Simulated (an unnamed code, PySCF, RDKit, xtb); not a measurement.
# C3H10BGa: ranking a sample of isomers

A sample of isomers of C3H10BGa is drawn. Aim: find which of them has the lowest free energy at 298.15 K, then its properties. The sample is small against all isomers, and the most stable one of this formula need not be in it.

Plan: many cheap relaxations first (GFN2-xTB), then density-functional screening, relaxation at PBE0-D3(BJ)/def2-SVP, vibrations (at GFN2-xTB) and a final energy. The numbers are computed, not measured.

## (1) Possible bonding patterns

Isomers were taken from a list of plausible structures; this is a sample, not all of them. That gives 4 candidates.

```tsv
label	SMILES	spin
c077	B[CH2][Ga]([CH3])[CH3]	singlet
c099	B[C@@H](C)[GaH][CH3]	singlet
c528	B[CH2][GaH][CH2]C	singlet
c633	[BH2][Ga]([CH3])[CH2]C	singlet
```

Candidates are built by distance geometry, with a force field where one applies, in up to four conformers (letters a to d).

## (2) Cheap relaxation of all starts

All 8 starts are relaxed the same way. One of them, c633b (taken from a list of positional isomers, embedded by distance geometry and UFF), in full:

The input, start.xyz:

```xyz
15
c633b
C     -1.898793     2.846838    -0.588674
C      1.173680     1.875243    -0.807483
C      2.017554     0.616346    -0.816839
B     -1.690845    -0.049945    -0.565259
Ga    -1.315715     1.506087    -0.612246
H     -1.053074    -0.133295     0.395481
H     -1.167836    -0.133462    -1.645028
H     -3.016310     2.983567    -0.496063
H     -1.522969     3.325789    -1.528566
H     -1.399515     3.345526     0.269342
H      1.284240     2.446517    -1.698820
H      1.396519     2.467076     0.114280
H      3.066268     0.902981    -0.907587
H      1.679262     0.005561    -1.703698
H      1.786846     0.026739     0.073581
```

Command:

```bash
$ xtb start.xyz --gfn 2 --opt
```

Output, cut to the lines that bear on the results:

```text
* xtb version 6.7.1
[...]
          :  # basis functions                  36          :
[...]
          :  # electrons                        28          :
[...]
          :  Hamiltonian                  GFN2-xTB          :
[...]
          :  net charge                          0          :
          :  unpaired electrons                  0          :
[...]
   *** convergence criteria satisfied after 19 iterations ***
[...]
   *** GEOMETRY OPTIMIZATION CONVERGED AFTER 26 ITERATIONS ***
[...]
   *** convergence criteria satisfied after 3 iterations ***
[...]
         ::                     SUMMARY                     ::
         :::::::::::::::::::::::::::::::::::::::::::::::::::::
         :: total energy             -13.859602018057 Eh    ::
         :: gradient norm              0.000279472755 Eh/a0 ::
         :: HOMO-LUMO gap              1.745207956047 eV    ::
         ::.................................................::
         :: SCC energy               -14.035388990316 Eh    ::
         :: -> isotropic ES            0.028760914332 Eh    ::
         :: -> anisotropic ES          0.005076537922 Eh    ::
         :: -> anisotropic XC          0.004093750862 Eh    ::
         :: -> dispersion             -0.007393290321 Eh    ::
         :: repulsion energy           0.175786972259 Eh    ::
         :: add. restraining           0.000000000000 Eh    ::
         :: total charge              -0.000000000000 e     ::
         :::::::::::::::::::::::::::::::::::::::::::::::::::::
[...]
        14        2.0000           -0.3541876              -9.6379 (HOMO)
        15                         -0.2900524              -7.8927 (LUMO)
[...]
          | TOTAL ENERGY              -13.859602018057 Eh   |
          | GRADIENT NORM               0.000279472755 Eh/α |
          | HOMO-LUMO GAP               1.745207956047 eV   |
           -------------------------------------------------
[...]
```

## (3) Distinct minima at GFN2-xTB

8 of the 8 relaxations converged; 2 ended on a minimum already found. 6 distinct structures remain:

```tsv
label	start	SMILES after	spin	energy (kcal/mol)
c099b	drawn	B[C@@H](C)[GaH][CH3]	singlet	0.0
c099c	drawn	B[C@@H](C)[GaH][CH3]	singlet	0.8
c528a	drawn	B[CH2][GaH][CH2]C	singlet	1.9
c077a	drawn	B[CH2][Ga]([CH3])[CH3]	singlet	3.2
c633b	drawn	[BH2][Ga]([CH3])[CH2]C	singlet	23.1
c633a	drawn	[BH2][Ga]([CH3])[CH2]C	singlet	23.5
```

## (4) Screening with a density functional

A choice of the minima (the low ones first, few conformers of a pattern, up to a cap) and the lowest that fell apart get a single point at r2SCAN-D4/def2-SVP on the tight-binding geometry, and one at HF/STO-3G for comparison. The lowest singlets are also tried as triplets at the same geometry (label ending in t). The first, c099b:

The input, input.yaml:

```yaml
crystal:
  periodic: [false, false, false]
  atoms:
    - {symbol: C, position_ang: [0.262870, 1.499748, -1.448468]}
    - {symbol: C, position_ang: [0.750023, 2.714937, -2.228476]}
    - {symbol: C, position_ang: [1.420075, 0.176006, 1.890727]}
    - {symbol: B, position_ang: [-1.063840, 1.486068, -0.706578]}
    - {symbol: Ga, position_ang: [1.375792, 1.523702, 0.353846]}
    - {symbol: H, position_ang: [-1.636947, 2.488772, -0.483919]}
    - {symbol: H, position_ang: [-1.484676, 0.469314, -0.287831]}
    - {symbol: H, position_ang: [0.565824, 0.564742, -1.937476]}
    - {symbol: H, position_ang: [0.341294, 2.707445, -3.239691]}
    - {symbol: H, position_ang: [0.429552, 3.635190, -1.736866]}
    - {symbol: H, position_ang: [1.844985, 2.734520, -2.306439]}
    - {symbol: H, position_ang: [2.382348, 2.784095, 0.380101]}
    - {symbol: H, position_ang: [0.768570, 0.498872, 2.708091]}
    - {symbol: H, position_ang: [2.425775, 0.045737, 2.300766]}
    - {symbol: H, position_ang: [1.058493, -0.799333, 1.548834]}
basis:
  gaussian: {orbitals: def2-SVP}
output: {orbitals: {seedname: orbitals}}
hamiltonian: {xc: r2scan, dispersion: d4}
scf: {lower_state_search: off}
```

Command:

```bash
$ dft run input.yaml --threads 2 --pin off --max-ram 5220MiB --events-out events.jsonl --progress --plain --runs-dir runs
```

Output, cut to the lines that bear on the results:

```text
Warning: RAYON_NUM_THREADS=2 ignored (pool sized by the plan → 2); use --threads N
Functional definition: r2SCAN
  name "r2SCAN"
[...]
1563 factors; their error is unknown
[...]
mean field -56315.30153669 eV, -2069.5491595910 hartree, gradient 6.1e-6 eV, S^2 0.000000; 0 other end points of the search recorded, 0 dependent functions left out
reference -56315.30154975 eV, -2069.5491600710 hartree; 32, 32 occupied and 106, 106 virtual orbitals, 1563 factors
Total energy: -56315.37937700 eV, -2069.5520201694 hartree
Checks for a lower state left out: stability, starts, cluster_reference, orbital_swaps, neighbouring_geometries, increment
```

Run time: 2.1 s. Hardware: 2 threads of Intel Xeon 6975P-C (Granite Rapids), shared host.

Relative energies in kcal/mol, each column from its lowest structure that stays in one piece:

```tsv
label	SMILES	spin	GFN2-xTB	HF/STO-3G	r2SCAN-D4/def2-SVP
c077a	B[CH2][Ga]([CH3])[CH3]	singlet	3.2	0.0	0.0
c099b	B[C@@H](C)[GaH][CH3]	singlet	0.0	13.7	9.6
c099c	B[C@@H](C)[GaH][CH3]	singlet	0.8	12.9	9.7
c528a	B[CH2][GaH][CH2]C	singlet	1.9	11.2	10.6
c633a	[BH2][Ga]([CH3])[CH2]C	singlet	23.5	15.9	24.9
c633b	[BH2][Ga]([CH3])[CH2]C	singlet	23.1	15.7	25.1
c099bt	B[C@@H](C)[GaH][CH3]	triplet	–	–	85.6
c077at	B[CH2][Ga]([CH3])[CH3]	triplet	–	–	88.6
```

## (5) Refinement at PBE0-D3(BJ)/def2-SVP

4 candidates are relaxed at PBE0-D3(BJ)/def2-SVP (chosen among the lowest in one piece, one conformer a pattern). The first, c077a:

The input, input.yaml:

```yaml
crystal:
  periodic: [false, false, false]
  atoms:
    - {symbol: C, position_ang: [-2.486390, 0.345156, 0.547706]}
    - {symbol: C, position_ang: [-0.672750, 1.329612, -2.350804]}
    - {symbol: C, position_ang: [0.328014, -1.584451, -0.473285]}
    - {symbol: B, position_ang: [-1.848947, 1.231101, 1.617338]}
    - {symbol: Ga, position_ang: [-0.905934, 0.025561, -0.783945]}
    - {symbol: H, position_ang: [-1.840316, 2.399238, 1.495026]}
    - {symbol: H, position_ang: [-1.301330, 0.750206, 2.539717]}
    - {symbol: H, position_ang: [-2.789935, -0.659499, 0.858888]}
    - {symbol: H, position_ang: [-3.270761, 0.801312, -0.064543]}
    - {symbol: H, position_ang: [-0.124480, 2.217984, -2.023461]}
    - {symbol: H, position_ang: [-1.641009, 1.665756, -2.732267]}
    - {symbol: H, position_ang: [-0.115403, 0.878955, -3.176164]}
    - {symbol: H, position_ang: [1.110053, -1.326469, 0.247144]}
    - {symbol: H, position_ang: [0.817849, -1.906603, -1.396157]}
    - {symbol: H, position_ang: [-0.226370, -2.433156, -0.063208]}
basis:
  gaussian:
    orbitals: def2-SVP
hamiltonian:
  xc: pbe0
  dispersion: d3bj
scf:
  lower_state_search: off
relax:
  f_tol: 0.006
```

Command:

```bash
$ dft run input.yaml --threads 2 --pin off --max-ram 5220MiB --events-out events.jsonl --progress --plain --runs-dir runs
```

Output, cut to the lines that bear on the results:

```text
Warning: RAYON_NUM_THREADS=2 ignored (pool sized by the plan → 2); use --threads N
[...]
Functional definition: PBE0
  name "PBE0"
[...]
1535 factors; integrals over basis functions are off by at most 3.6e-4 eV
[...]
mean field -56306.66331731 eV, -2069.2317108840 hartree, gradient 2.6e-6 eV, S^2 0.000000; 0 other end points of the search recorded, 0 dependent functions left out
[...]
Atom 11 at     0.047852     1.001659    -3.001267 Å, force    -0.001899     0.000697     0.001151 eV/Å
Atom 12 at     0.824335    -1.372469     0.462807 Å, force    -0.000691    -0.000807    -0.001736 eV/Å
Atom 13 at     0.930685    -1.746863    -1.280937 Å, force    -0.000866     0.000066     0.000980 eV/Å
Atom 14 at    -0.381383    -2.434250    -0.276780 Å, force     0.000683     0.001525    -0.000462 eV/Å
Dipole moment:     0.036577    -0.209056    -0.354152 e Å
Checks for a lower state left out: stability, starts, cluster_reference, orbital_swaps, neighbouring_geometries, increment
```

It took 88 s on 2 threads of Intel Xeon 6975P-C (Granite Rapids), shared host.

Energy change by step (eV): 0.0000, -0.1785, -0.1930, -0.1929, -0.1940, -0.1943, -0.1944, -0.1945, -0.1945, -0.1946, -0.1946, -0.1944, -0.1947, -0.1947, -0.1948, -0.1949, -0.1950, -0.1950, -0.1951, -0.1951, -0.1952, -0.1952, -0.1952, -0.1952, -0.1952, -0.1953, -0.1953.

After the run. Bond lengths: C1–B4 1.513 Å, C1–Ga5 2.031 Å, C2–Ga5 1.965 Å, C3–Ga5 1.965 Å, B4–H6 1.215 Å, B4–H7 1.215 Å, C1–H8 1.100 Å, C1–H9 1.100 Å, C2–H10 1.103 Å, C2–H11 1.102 Å, C2–H12 1.099 Å, C3–H13 1.103 Å, C3–H14 1.099 Å, C3–H15 1.102 Å. Some angles: B4–C1–Ga5 99.2°, C1–Ga5–C2 116.8°, C1–Ga5–C3 117.0°, C2–Ga5–C3 126.2°, C1–B4–H6 120.9°, C1–B4–H7 120.9°, B4–C1–H8 117.4°, B4–C1–H9 117.5°, Ga5–C1–H8 102.7°, Ga5–C1–H9 102.8°.

## (6) The relaxed candidates

```tsv
label	spin	r2SCAN-D4/def2-SVP (kcal/mol)	PBE0-D3(BJ)/def2-SVP, relaxed (kcal/mol)	time
c077a	singlet	0.0	0.0	88 s
c099b	singlet	9.6	9.0	43 s
c528a	singlet	10.6	10.0	66 s
c633a	singlet	24.9	24.7	1.7 min
```

c077a: Bond lengths: C1–B4 1.513 Å, C1–Ga5 2.031 Å, C2–Ga5 1.965 Å, C3–Ga5 1.965 Å, B4–H6 1.215 Å, B4–H7 1.215 Å, C1–H8 1.100 Å, C1–H9 1.100 Å, C2–H10 1.103 Å, C2–H11 1.102 Å, C2–H12 1.099 Å, C3–H13 1.103 Å, C3–H14 1.099 Å, C3–H15 1.102 Å. Some angles: B4–C1–Ga5 99.2°, C1–Ga5–C2 116.8°, C1–Ga5–C3 117.0°, C2–Ga5–C3 126.2°, C1–B4–H6 120.9°, C1–B4–H7 120.9°, B4–C1–H8 117.4°, B4–C1–H9 117.5°, Ga5–C1–H8 102.7°, Ga5–C1–H9 102.8°.

c099b: Bond lengths: C1–C2 1.519 Å, C1–B4 1.508 Å, C1–Ga5 2.050 Å, C3–Ga5 1.960 Å, B4–H6 1.216 Å, B4–H7 1.214 Å, C1–H8 1.110 Å, C2–H9 1.103 Å, C2–H10 1.101 Å, C2–H11 1.102 Å, Ga5–H12 1.575 Å, C3–H13 1.104 Å, C3–H14 1.100 Å, C3–H15 1.100 Å. Some angles: C2–C1–B4 123.5°, C2–C1–Ga5 111.4°, B4–C1–Ga5 93.0°, C1–Ga5–C3 123.0°, C1–C2–H9 110.4°, C1–C2–H10 110.9°, C1–C2–H11 113.8°, C2–C1–H8 113.9°, B4–C1–H8 114.3°, Ga5–C1–H8 93.8°.

c528a: Bond lengths: C2–C3 1.524 Å, C1–B4 1.517 Å, C1–Ga5 2.019 Å, C2–Ga5 1.972 Å, B4–H6 1.213 Å, B4–H7 1.214 Å, C1–H8 1.100 Å, C1–H9 1.102 Å, Ga5–H10 1.574 Å, C2–H11 1.106 Å, C2–H12 1.105 Å, C3–H13 1.102 Å, C3–H14 1.102 Å, C3–H15 1.103 Å. Some angles: C3–C2–Ga5 116.3°, B4–C1–Ga5 100.8°, C1–Ga5–C2 118.0°, C2–C3–H13 111.8°, C2–C3–H14 111.8°, C2–C3–H15 112.1°, C3–C2–H11 111.1°, C3–C2–H12 111.1°, Ga5–C2–H11 106.0°, Ga5–C2–H12 107.0°.

c633a: Bond lengths: C2–C3 1.524 Å, C1–Ga5 1.983 Å, C2–Ga5 1.993 Å, B4–Ga5 2.075 Å, B4–H6 1.213 Å, B4–H7 1.213 Å, C1–H8 1.099 Å, C1–H9 1.103 Å, C1–H10 1.102 Å, C2–H11 1.105 Å, C2–H12 1.106 Å, C3–H13 1.102 Å, C3–H14 1.102 Å, C3–H15 1.103 Å. Some angles: C3–C2–Ga5 115.5°, C1–Ga5–C2 115.0°, C1–Ga5–B4 123.0°, C2–Ga5–B4 122.0°, C2–C3–H13 111.8°, C2–C3–H14 111.9°, C2–C3–H15 112.3°, C3–C2–H11 110.9°, C3–C2–H12 110.8°, Ga5–C2–H11 107.6°.

## (7) Are they minima? Harmonic frequencies

The lowest few in one piece go on as finalists. In this search the thermal terms come from GFN2-xTB at its own nearest minimum. The first, c077a:

The input, start.xyz:

```xyz
15
c077a
C     -2.432920     0.346905     0.510657
C     -0.732976     1.289749    -2.282808
C      0.235474    -1.538966    -0.454914
B     -1.719583     1.208504     1.529126
Ga    -0.898127     0.032021    -0.782256
H     -1.651548     2.413260     1.389433
H     -1.104681     0.708077     2.449363
H     -2.706025    -0.674947     0.814363
H     -3.190268     0.831870    -0.123225
H     -0.497257     2.293496    -1.891529
H     -1.691286     1.376656    -2.820048
H      0.047852     1.001659    -3.001267
H      0.824335    -1.372469     0.462807
H      0.930685    -1.746863    -1.280937
H     -0.381383    -2.434250    -0.276780
```

Command:

```bash
$ xtb start.xyz --gfn 2 --ohess tight
```

Output, cut to the lines that bear on the results:

```text
[...]
         ::                     SUMMARY                     ::
         :::::::::::::::::::::::::::::::::::::::::::::::::::::
         :: total energy             -13.891405009295 Eh    ::
         :: gradient norm              0.000761584517 Eh/a0 ::
         :: HOMO-LUMO gap              3.993867821903 eV    ::
         ::.................................................::
         :: SCC energy               -14.073481464069 Eh    ::
         :: -> isotropic ES            0.035254826707 Eh    ::
         :: -> anisotropic ES          0.005083295463 Eh    ::
         :: -> anisotropic XC          0.005525534403 Eh    ::
         :: -> dispersion             -0.007639802536 Eh    ::
         :: repulsion energy           0.182076454774 Eh    ::
         :: add. restraining           0.000000000000 Eh    ::
         :: total charge              -0.000000000000 e     ::
         :::::::::::::::::::::::::::::::::::::::::::::::::::::
[...]
          | TOTAL ENERGY              -13.891405009295 Eh   |
          | TOTAL ENTHALPY            -13.768977621620 Eh   |
          | TOTAL FREE ENERGY         -13.812565295337 Eh   |
          | GRADIENT NORM               0.000761584090 Eh/α |
[...]
```

## (8) Zero-point energy and free-energy terms

As xtb prints them, at 298.15 K, with its own treatment of low modes:

```tsv
label	SMILES	spin	lowest mode (cm⁻¹)	zero-point (kcal/mol)	G − E (kcal/mol)
c077a	B[CH2][Ga]([CH3])[CH3]	singlet	57i	70.7	49.5
c099b	B[C@@H](C)[GaH][CH3]	singlet	41	70.3	48.6
c528a	B[CH2][GaH][CH2]C	singlet	25	70.7	49.0
c633a	[BH2][Ga]([CH3])[CH2]C	singlet	22i	71.8	50.0
```

c077a, c633a keep an imaginary mode, so the thermal terms were not taken at a true minimum.

## (9) Energies at the top level

Each finalist gets a single point at CCSD(T)/def2-SVP + MP2/def2-TZVPP - MP2/def2-SVP.

c077a, CCSD(T)/def2-SVP:

The input, input.yaml:

```yaml
crystal:
  periodic: [false, false, false]
  atoms:
    - {symbol: C, position_ang: [-2.432920, 0.346905, 0.510657]}
    - {symbol: C, position_ang: [-0.732976, 1.289749, -2.282808]}
    - {symbol: C, position_ang: [0.235474, -1.538966, -0.454914]}
    - {symbol: B, position_ang: [-1.719583, 1.208504, 1.529126]}
    - {symbol: Ga, position_ang: [-0.898127, 0.032021, -0.782256]}
    - {symbol: H, position_ang: [-1.651548, 2.413260, 1.389433]}
    - {symbol: H, position_ang: [-1.104681, 0.708077, 2.449363]}
    - {symbol: H, position_ang: [-2.706025, -0.674947, 0.814363]}
    - {symbol: H, position_ang: [-3.190268, 0.831870, -0.123225]}
    - {symbol: H, position_ang: [-0.497257, 2.293496, -1.891529]}
    - {symbol: H, position_ang: [-1.691286, 1.376656, -2.820048]}
    - {symbol: H, position_ang: [0.047852, 1.001659, -3.001267]}
    - {symbol: H, position_ang: [0.824335, -1.372469, 0.462807]}
    - {symbol: H, position_ang: [0.930685, -1.746863, -1.280937]}
    - {symbol: H, position_ang: [-0.381383, -2.434250, -0.276780]}
basis:
  gaussian:
    orbitals: def2-SVP
correlation:
  method: ccsd_t
  frozen_orbitals: {C: 1, Ga: 9, H: 0, B: 1}
```

Command:

```bash
$ dft run input.yaml --threads 2 --pin off --max-ram 5220MiB --events-out events.jsonl --progress --plain --runs-dir runs
```

Output, cut to the lines that bear on the results:

```text
Warning: RAYON_NUM_THREADS=2 ignored (pool sized by the plan → 2); use --threads N
Functional definition: HF
  name "HF"
[...]
1426 factors; integrals over basis functions are off by at most 1.1e-3 eV
[...]
mean field -56245.87280326 eV, -2066.9977006979 hartree, gradient 3.2e-6 eV, S^2 0.000000; 0 other end points of the search recorded, 0 dependent functions left out
13 core orbitals not correlated: weight in the atoms' cores, before any rotation towards them, 1.000 or more for the frozen orbitals, at most 0.000 for the correlated occupied ones
reference -56245.87280326 eV, -2066.9977006979 hartree; 19, 19 occupied and 106, 106 virtual orbitals, 1426 factors
second order -20.17252412 eV of doubles, -0.00000000 eV of singles
cycle   1  -20.87150098 eV  change   -7.0e-1 eV  update   1.1e-1
[...]
cycle   9  -21.61620298 eV  change    3.5e-7 eV  update   3.9e-5
perturbative correction -0.68584498 eV, -0.0252043381 hartree
Total energy: -56268.17485122 eV, -2067.8172858434 hartree
```

It took 15 s on 2 threads of Intel Xeon 6975P-C (Granite Rapids), shared host; peak memory 1.1 GiB.

## (10) c077a at MP2/def2-TZVPP

input.yaml: that of step 9 with these lines changed.

```diff
@@ -1 +1,4 @@
+basis:
+  gaussian:
+    orbitals: def2-TZVPP
 crystal:
@@ -18,7 +21,4 @@
     - {symbol: H, position_ang: [-0.381383, -2.434250, -0.276780]}
-basis:
-  gaussian:
-    orbitals: def2-SVP
 correlation:
-  method: ccsd_t
+  method: mp2
   frozen_orbitals: {C: 1, Ga: 9, H: 0, B: 1}
```

Command:

```bash
$ dft run input.yaml --threads 2 --pin off --max-ram 5220MiB --events-out events.jsonl --progress --plain --runs-dir runs
```

Output, cut to the lines that bear on the results:

```text
Warning: RAYON_NUM_THREADS=2 ignored (pool sized by the plan → 2); use --threads N
[... 2 set-up lines as earlier in the session ...]
[...]
1815 factors; integrals over basis functions are off by at most 1.0e-3 eV
[...]
mean field -56256.94246629 eV, -2067.4045033111 hartree, gradient 2.9e-6 eV, S^2 0.000000; 0 other end points of the search recorded, 0 dependent functions left out
13 core orbitals not correlated: weight in the atoms' cores, before any rotation towards them, 1.000 or more for the frozen orbitals, at most 0.000 for the correlated occupied ones
reference -56256.94246629 eV, -2067.4045033111 hartree; 19, 19 occupied and 280, 280 virtual orbitals, 1815 factors
second order -23.83905302 eV of doubles, -0.00000000 eV of singles
Total energy: -56280.78151932 eV, -2068.2805723510 hartree
```

Run time: 8.4 s. Hardware: 2 threads of Intel Xeon 6975P-C (Granite Rapids), shared host; peak memory 0.95 GiB.

## (11) c099b at CCSD(T)/def2-SVP

The input, input.yaml:

```yaml
crystal:
  periodic: [false, false, false]
  atoms:
    - {symbol: C, position_ang: [0.337735, 1.556696, -1.333561]}
    - {symbol: C, position_ang: [0.729404, 2.697771, -2.256118]}
    - {symbol: C, position_ang: [1.341566, 0.167172, 1.745459]}
    - {symbol: B, position_ang: [-0.977012, 1.496134, -0.597010]}
    - {symbol: Ga, position_ang: [1.430924, 1.589247, 0.400193]}
    - {symbol: H, position_ang: [-1.636978, 2.502826, -0.426063]}
    - {symbol: H, position_ang: [-1.343337, 0.467270, -0.066688]}
    - {symbol: H, position_ang: [0.730868, 0.567897, -1.649240]}
    - {symbol: H, position_ang: [0.343884, 2.519688, -3.273551]}
    - {symbol: H, position_ang: [0.296017, 3.648532, -1.910297]}
    - {symbol: H, position_ang: [1.818240, 2.843730, -2.346428]}
    - {symbol: H, position_ang: [2.458097, 2.782577, 0.446923]}
    - {symbol: H, position_ang: [0.641270, 0.479333, 2.539278]}
    - {symbol: H, position_ang: [2.317654, -0.020981, 2.216340]}
    - {symbol: H, position_ang: [0.951805, -0.768079, 1.317384]}
basis:
  gaussian:
    orbitals: def2-SVP
correlation:
  method: ccsd_t
  frozen_orbitals: {C: 1, Ga: 9, H: 0, B: 1}
```

Command:

```bash
$ dft run input.yaml --threads 2 --pin off --max-ram 5220MiB --events-out events.jsonl --progress --plain --runs-dir runs
```

Output, cut to the lines that bear on the results:

```text
Warning: RAYON_NUM_THREADS=2 ignored (pool sized by the plan → 2); use --threads N
[... 2 set-up lines as earlier in the session ...]
[...]
1424 factors; integrals over basis functions are off by at most 1.5e-3 eV
[...]
mean field -56245.42386092 eV, -2066.9812023711 hartree, gradient 3.0e-6 eV, S^2 0.000000; 0 other end points of the search recorded, 0 dependent functions left out
13 core orbitals not correlated: weight in the atoms' cores, before any rotation towards them, 1.000 or more for the frozen orbitals, at most 0.000 for the correlated occupied ones
reference -56245.42386092 eV, -2066.9812023711 hartree; 19, 19 occupied and 106, 106 virtual orbitals, 1424 factors
second order -20.20195579 eV of doubles, -0.00000000 eV of singles
cycle   1  -20.89493342 eV  change   -6.9e-1 eV  update   1.1e-1
[...]
cycle   9  -21.66804642 eV  change   -1.5e-5 eV  update   4.3e-5
perturbative correction -0.69813262 eV, -0.0256559005 hartree
Total energy: -56267.79003996 eV, -2067.8031442906 hartree
```

Wall time 16 s (2 threads of Intel Xeon 6975P-C (Granite Rapids), shared host); peak memory 1.1 GiB.

(Continued in part 2 of 2.)
